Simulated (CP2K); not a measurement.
# r2SCAN/TZV2P-MOLOPT-SCAN-GTH (core potential) run of NBrO (nitrosyl bromide)

Aim: the energy change on altering one bond length of NBrO (nitrosyl bromide) at r2SCAN/TZV2P-MOLOPT-SCAN-GTH (core potential), from 2 runs. 

The calculation is run with CP2K 2026.2.

3 further runs of the same task are left out: 3 that didn't finish.

## Step 1: The molecule

NBrO: 3 atoms, total charge 0, spin state singlet. SMILES: `O=NBr`. The coordinates come from a PBE0-D4/def2-TZVP relaxation.

Bond lengths: O1–N2 1.126 Å, N2–Br3 2.117 Å. Angles: O1–N2–Br3 114.9°.

## Step 2: A single-point energy at r2SCAN/TZV2P-MOLOPT-SCAN-GTH (core potential)

File qs.inp:

```
&GLOBAL
  PROJECT qs
  RUN_TYPE ENERGY
  PRINT_LEVEL MEDIUM
&END GLOBAL
&FORCE_EVAL
  METHOD Quickstep
  &DFT
    BASIS_SET_FILE_NAME BASIS_MOLOPT_UZH
    POTENTIAL_FILE_NAME POTENTIAL_UZH
    &QS
      METHOD GPW
      EPS_DEFAULT 1.0E-10
    &END QS
    &MGRID
      CUTOFF 550
      REL_CUTOFF 50
      NGRIDS 4
    &END MGRID
    &POISSON
      PERIODIC NONE
      POISSON_SOLVER MULTIPOLE
    &END POISSON
    &SCF
      SCF_GUESS ATOMIC
      EPS_SCF 1.0E-06
      MAX_SCF 80
      ADDED_MOS 3
      &DIAGONALIZATION
        ALGORITHM STANDARD
      &END DIAGONALIZATION
      &MIXING
        METHOD PULAY_MIXING
        ALPHA 0.3
        NBUFFER 4
      &END MIXING
    &END SCF
    ! functional
    &XC
      &XC_FUNCTIONAL
        &MGGA_X_R2SCAN
        &END MGGA_X_R2SCAN
        &MGGA_C_R2SCAN
        &END MGGA_C_R2SCAN
      &END XC_FUNCTIONAL
    &END XC
    ! extra output
    &PRINT
      &MOMENTS
        PERIODIC F
        REFERENCE COM
        MAX_MOMENT 1
      &END MOMENTS
      &MO ON
        ENERGIES T
        OCCUPATION_NUMBERS T
        NDIGITS 6
        &EACH
          QS_SCF 0
        &END EACH
        ADD_LAST NUMERIC
      &END MO
      &HIRSHFELD OFF
      &END HIRSHFELD
    &END PRINT
  &END DFT
  ! atoms, cell and kinds
  &SUBSYS
    ! box in angstrom
    &CELL
      ABC 8.8 8.9 7.8
      PERIODIC NONE
    &END CELL
    &COORD
      O      5.319310     3.484960     4.302060
      N      4.332590     3.495280     3.760600
      Br     3.480690     5.415040     3.497940
    &END COORD
    &KIND O
      BASIS_SET TZV2P-MOLOPT-SCAN-GTH-q6
      POTENTIAL GTH-SCAN-q6
    &END KIND
    &KIND N
      BASIS_SET TZV2P-MOLOPT-SCAN-GTH-q5
      POTENTIAL GTH-SCAN-q5
    &END KIND
    &KIND Br
      BASIS_SET TZV2P-MOLOPT-SCAN-GTH-q7
      POTENTIAL GTH-SCAN-q7
    &END KIND
  &END SUBSYS
&END FORCE_EVAL
```

Command:

```
$ OMP_NUM_THREADS=1 cp2k.psmp -i qs.inp > qs.out 2>&1
```

Standard output:

```text
CP2K| version string:                                       CP2K version 2026.2
[...]
 GLOBAL| Method name                                                        CP2K
[...]
 GLOBAL| Run type                                                         ENERGY
[...]
 DFT| Spin restricted Kohn-Sham (RKS) calculation                            RKS
 DFT| Multiplicity                                                             1
[...]
 DFT| Charge                                                                   0
[...]
 FUNCTIONAL| MGGA_X_R2SCAN:
[...]
 FUNCTIONAL| MGGA_C_R2SCAN:
[...]
 QS| Method:                                                                 GPW
[...]
 QS| Density cutoff [a.u.]:                                                275.0
[...]
 QS| Relative density cutoff [a.u.]:                                        25.0
[...]
                             - Atoms:                                          3
[...]
                             - Spherical basis functions:                     87
[...]
 Number of electrons:                                                         18
[...]
     1 NoMix/Diag. 0.30E+00    1.3     0.57063730       -39.3004535106 -3.93E+01
[...]
    18 Pulay/Diag. 0.30E+00    1.6     0.00000100       -39.3131144748  5.19E-06
  *** SCF run converged in    18 steps ***
[...]
  Overlap energy of the core charge distribution:               0.00000016115323
  Self energy of the core charge distribution:                -95.02514347008537
  Core Hamiltonian energy:                                     25.03077747328864
  Hartree energy:                                              39.12943089398966
  Exchange-correlation energy:                                 -8.44817953311257
  Total energy:                                               -39.31311447476639
[...]
                     Mulliken Population Analysis
 #  Atom  Element  Kind  Atomic population                           Net charge
       1     O        1          6.053005                             -0.053005
       2     N        2          4.778819                              0.221181
       3     Br       3          7.168176                             -0.168176
 # Total charge                             18.000000                 -0.000000
[...]
  Dipole moment [Debye]
    X=  0.1101094E+01 Y= -0.1486062E+01 Z=  0.4504846E+00  Total=      1.9036080
 ENERGY| Total FORCE_EVAL ( QS ) energy [hartree]            -39.313114474766394
[...]
```

Wall time 28 s (1 thread of Arm Neoverse V2, shared host); peak memory 1.1 GiB.

## Step 3: The distorted shape, same level

File qs.inp:

```
&GLOBAL
 PROJECT_NAME qs
 RUN_TYPE ENERGY
 PRINT_LEVEL MEDIUM
&END GLOBAL
&FORCE_EVAL
 METHOD Quickstep
 &DFT
  BASIS_SET_FILE_NAME BASIS_MOLOPT_UZH
  POTENTIAL_FILE_NAME POTENTIAL_UZH
  # Quickstep
  &QS
   METHOD GPW
   EPS_DEFAULT 1.0E-10
  &END QS
  # real-space grids
  &MGRID
   CUTOFF 550
   REL_CUTOFF 50
   NGRIDS 4
  &END MGRID
  &POISSON
   PERIODIC NONE
   POISSON_SOLVER MULTIPOLE
  &END POISSON
  # self-consistent field
  &SCF
   SCF_GUESS ATOMIC
   EPS_SCF 1.0E-06
   MAX_SCF 40
   &OT
    MINIMIZER DIIS
    PRECONDITIONER FULL_ALL
   &END OT
   &OUTER_SCF
    EPS_SCF 1.0E-06
    MAX_SCF 10
   &END OUTER_SCF
  &END SCF
  # functional
  &XC
   &XC_FUNCTIONAL
    &MGGA_X_R2SCAN
    &END MGGA_X_R2SCAN
    &MGGA_C_R2SCAN
    &END MGGA_C_R2SCAN
   &END XC_FUNCTIONAL
  &END XC
  # extra output
  &PRINT
   &MOMENTS
    PERIODIC F
    REFERENCE COM
    MAX_MOMENT 1
   &END MOMENTS
   &MO_CUBES
    NLUMO 1
    NHOMO -1
    WRITE_CUBE F
   &END MO_CUBES
   &HIRSHFELD OFF
   &END HIRSHFELD
  &END PRINT
 &END DFT
 # atoms, cell and kinds
 &SUBSYS
  &CELL
   ABC 9.3 9.9 7.9
   PERIODIC NONE
  &END CELL
  &COORD
   SCALED T
   O    0.62175167   0.35404121   0.55920589
   N    0.51565274   0.35508364   0.49066665
   Br   0.37824833   0.64595879   0.44079411
  &END COORD
  &KIND O
   BASIS_SET TZV2P-MOLOPT-SCAN-GTH-q6
   POTENTIAL GTH-SCAN-q6
  &END KIND
  &KIND N
   BASIS_SET TZV2P-MOLOPT-SCAN-GTH-q5
   POTENTIAL GTH-SCAN-q5
  &END KIND
  &KIND Br
   BASIS_SET TZV2P-MOLOPT-SCAN-GTH-q7
   POTENTIAL GTH-SCAN-q7
  &END KIND
 &END SUBSYS
&END FORCE_EVAL
```

Command:

```
$ OMP_NUM_THREADS=1 cp2k.psmp -i qs.inp > qs.out 2>&1
```

Standard output:

```text
CP2K| version string:                                       CP2K version 2026.2
[...]
 GLOBAL| Method name                                                        CP2K
[...]
 GLOBAL| Run type                                                         ENERGY
[...]
 DFT| Spin restricted Kohn-Sham (RKS) calculation                            RKS
 DFT| Multiplicity                                                             1
[...]
 DFT| Charge                                                                   0
[...]
 FUNCTIONAL| MGGA_X_R2SCAN:
[...]
 FUNCTIONAL| MGGA_C_R2SCAN:
[...]
 QS| Method:                                                                 GPW
[...]
 QS| Density cutoff [a.u.]:                                                275.0
[...]
 QS| Relative density cutoff [a.u.]:                                        25.0
[...]
                             - Atoms:                                          3
[...]
                             - Spherical basis functions:                     87
[...]
 Number of electrons:                                                         18
[...]
     1 OT DIIS     0.15E+00    1.7     0.22786412       -37.3554797241 -3.74E+01
[...]
    15 OT DIIS     0.15E+00    2.0     0.00000053       -39.2679470664 -1.62E-10
  *** SCF run converged in    15 steps ***
[...]
  Overlap energy of the core charge distribution:               0.00000016113351
  Self energy of the core charge distribution:                -95.02514347008537
  Core Hamiltonian energy:                                     24.75640812316473
  Hartree energy:                                              39.33530413436346
  Exchange-correlation energy:                                 -8.33451601498470
  Total energy:                                               -39.26794706640838
[...]
                     Mulliken Population Analysis
 #  Atom  Element  Kind  Atomic population                           Net charge
       1     O        1          5.967378                              0.032622
       2     N        2          4.691327                              0.308673
       3     Br       3          7.341295                             -0.341295
 # Total charge                             18.000000                 -0.000000
[...]
  Dipole moment [Debye]
    X=  0.2844683E+01 Y= -0.4528276E+01 Z=  0.1088147E+01  Total=      5.4572494
[...]
 WARNING : did not converge in ot_eigensolver
 number of iterations          299  exceeded maximum
 current gradient / target gradient   1.4299918158030467E-005  /    1.0000000000000001E-005
[...]
 HOMO - LUMO gap [eV] :    0.264238
 ENERGY| Total FORCE_EVAL ( QS ) energy [hartree]            -39.267947066408382
[...]
```

Wall time 1.9 min (1 thread of Arm Neoverse V2, shared host); peak memory 1 GiB.

## Step 4: What came out

At r2SCAN/TZV2P-MOLOPT-SCAN-GTH (core potential):

| quantity | value |
| --- | --- |
| first shape: total energy | -39.31311 Eh |
| first shape: dipole moment | 1.90 D |
| first shape: HOMO energy | -7.13 eV |
| first shape: LUMO energy | -4.69 eV |
| first shape: HOMO–LUMO gap | 2.44 eV |
| distorted shape: total energy | -39.26795 Eh |
| distorted shape: dipole moment | 5.46 D |
| distorted shape: HOMO energy | -6.27 eV |
| distorted shape: LUMO energy | -6.01 eV |
| distorted shape: HOMO–LUMO gap | 0.26 eV |
| energy change with the N2–Br3 bond stretched from 2.117 to 3.175 Å | 1.229 eV |

In words: One bond (distorted shape) is far stretched, which a spin-restricted single reference describes badly; a broken-symmetry solution may lie lower. With the N2–Br3 bond stretched from 2.117 to 3.175 Å the energy rises by 1.23 eV (28 kcal/mol). The first shape isn't relaxed at this level, so the change isn't measured from a minimum. A restricted reference can't describe the breaking bond well at this length.
